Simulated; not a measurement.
# Ti: a trial structure relaxed, part 2 of 2

Aim: relax Ti from this start, Si type (Ia-3, No. 206), and see where it ends.

DFT PBE, scalar-relativistic, plane waves, PAW.

## 4. The relaxation

Contents of input.yaml:

```yaml
crystal:
  lattice:
    - [-3.3413994416, 3.3413994416, 3.3413994416]
    - [3.3413994416, -3.3413994416, 3.3413994416]
    - [3.3413994416, 3.3413994416, -3.3413994416]
  atoms:
    - { symbol: Ti, position: [0.25, 0.25, 0.25] }
    - { symbol: Ti, position: [0.5, 0.0, 0.25] }
    - { symbol: Ti, position: [0.25, 0.5, 0.0] }
    - { symbol: Ti, position: [0.0, 0.25, 0.5] }
    - { symbol: Ti, position: [0.75, 0.75, 0.75] }
    - { symbol: Ti, position: [0.5, 0.0, 0.75] }
    - { symbol: Ti, position: [0.75, 0.5, 0.0] }
    - { symbol: Ti, position: [0.0, 0.75, 0.5] }
basis:
  ecutwfc: 420
kpoints:
  mp_grid: { grid: [8, 8, 8] }
hamiltonian:
  xc: pbe
scf:
  occupations: { method: gaussian, width: 0.1 }
output:
  forces: true
  stress: true
  eigenvalues: true
relax:
  adjacent_minimum: "off"
  f_tol: 0.01
  max_steps: 80
  cell: { stress_tol: 0.05 }
```

Standard output (excerpt; [...] marks lines left out):

```text
Warning: RAYON_NUM_THREADS=1 ignored (pool sized by the plan → 1); use --threads N
[...]
Pseudopotentials: kind: paw
Pseudopotential: Ti, paw, valence charge 12, recommended cutoff 420 eV (normal), Ti.paw
Functional definition: PBE
[...]
Crystal: 8 atoms, lattice volume = 149.226 Å³
Basis set: ecut = 420 eV, 2899 PW (Γ), exchange–correlation on 80×80×80 points (8 copies of the dense FFT grid, shifted against one another)
Bands: 58, of which v1, the nominal top of the filled ones, is band 48 counted from 1 (47 counted from 0)
Symmetry: 48 space group operations
Space group: Ia-3d (ITA 230), of the structure as read, at distance tolerance 5.3e-5 Å
k-points: 29 of 512
[...]
SCF iter   1: F=—  HF=-19986.668484 eV  |F-HF|=—  |Δ(HF+E_count)|=         —  Δρ=7.26e-3  dr2=3.25e-2  ethr=1.77e-3  ⟨swp⟩=7.2  Hψ=6735  notcnv=0
[...]
--- Stress (GPa, compression-positive) ---
       -0.021610      -0.000000       0.000000
        0.000000      -0.021610       0.000000
        0.000000      -0.000000      -0.021610
  P = ⅓ Tr σ = -0.0216 GPa (-0.216 kbar)
--- Band table (eV; the first three rows and the last of 29) ---
[...]
--- Relaxed structure (1 steps of the walk, 1 accepted, 1 SCFs on fresh bases) ---
  F+E_penalty+E_count = -19986.66462943 eV   max|allowed force component| = 6.343e-18 eV/Å   (the final SCF, on the basis selected at the relaxed cell)
  cell:  # Å, volume = 149.2262 Å³
    - [-3.3413994416, 3.3413994416, 3.3413994416]
    - [3.3413994416, -3.3413994416, 3.3413994416]
    - [3.3413994416, 3.3413994416, -3.3413994416]
  atoms:
    - { symbol: Ti, position: [0.25, 0.25, 0.25] }
    - { symbol: Ti, position: [0.5, 0.0, 0.25] }
    - { symbol: Ti, position: [0.25, 0.5, 0.0] }
    - { symbol: Ti, position: [0.0, 0.25, 0.5] }
    - { symbol: Ti, position: [0.75, 0.75, 0.75] }
    - { symbol: Ti, position: [0.5, 0.0, 0.75] }
    - { symbol: Ti, position: [0.75, 0.5, 0.0] }
    - { symbol: Ti, position: [0.0, 0.75, 0.5] }
```

Wall time 18 s (1 thread of an x86-64 CPU, shared host); peak memory 0.54 GiB.

Relaxation path:

| step | energy from step 1 (eV/cell) | largest force component (eV/Å) | pressure (GPa) | volume (Å³) |
| --- | --- | --- | --- | --- |
| 1 | 0.0000 | 0.0000 | -0.02 | 149.23 |
| 2 | 0.0000 | 0.0000 | -0.02 | 149.23 |

Step 1 is the start. Step 2 repeats the geometry before it on a plane-wave basis chosen anew for that cell, so its energy need not be comparable with the rows above.

Lengths and angles in the start's conventional setting:

|  | before | after | change |
| --- | --- | --- | --- |
| a (Å) | 6.683 | 6.683 | 0.0 % |
| b (Å) | 6.683 | 6.683 | 0.0 % |
| c (Å) | 6.683 | 6.683 | 0.0 % |
| volume (Å³/atom) | 18.65 | 18.65 | 0.0 % |
| shortest distance (Å) | 2.363 | 2.363 | 0.0 % |
| space group (0.01 Å) | Ia-3d | Ia-3d | same |

The run keeps the 48 symmetry operations of the start, so it could not have lowered the symmetry.

## 5. Results

What follows sums up all 2 parts. Changes of volume or cell count from the first structure of part 1.

| quantity | value |
| --- | --- |
| cell (conventional) | a = 6.683 Å, b = 6.683 Å, c = 6.683 Å, α = 90.00°, β = 90.00°, γ = 90.00° |
| space group | Ia-3d (No. 230) |
| volume | 18.65 Å³/atom |
| gap on the mesh | none (metal) |

**Reading.** The structure ended in another space group than at the start: Ia-3 to Ia-3d.
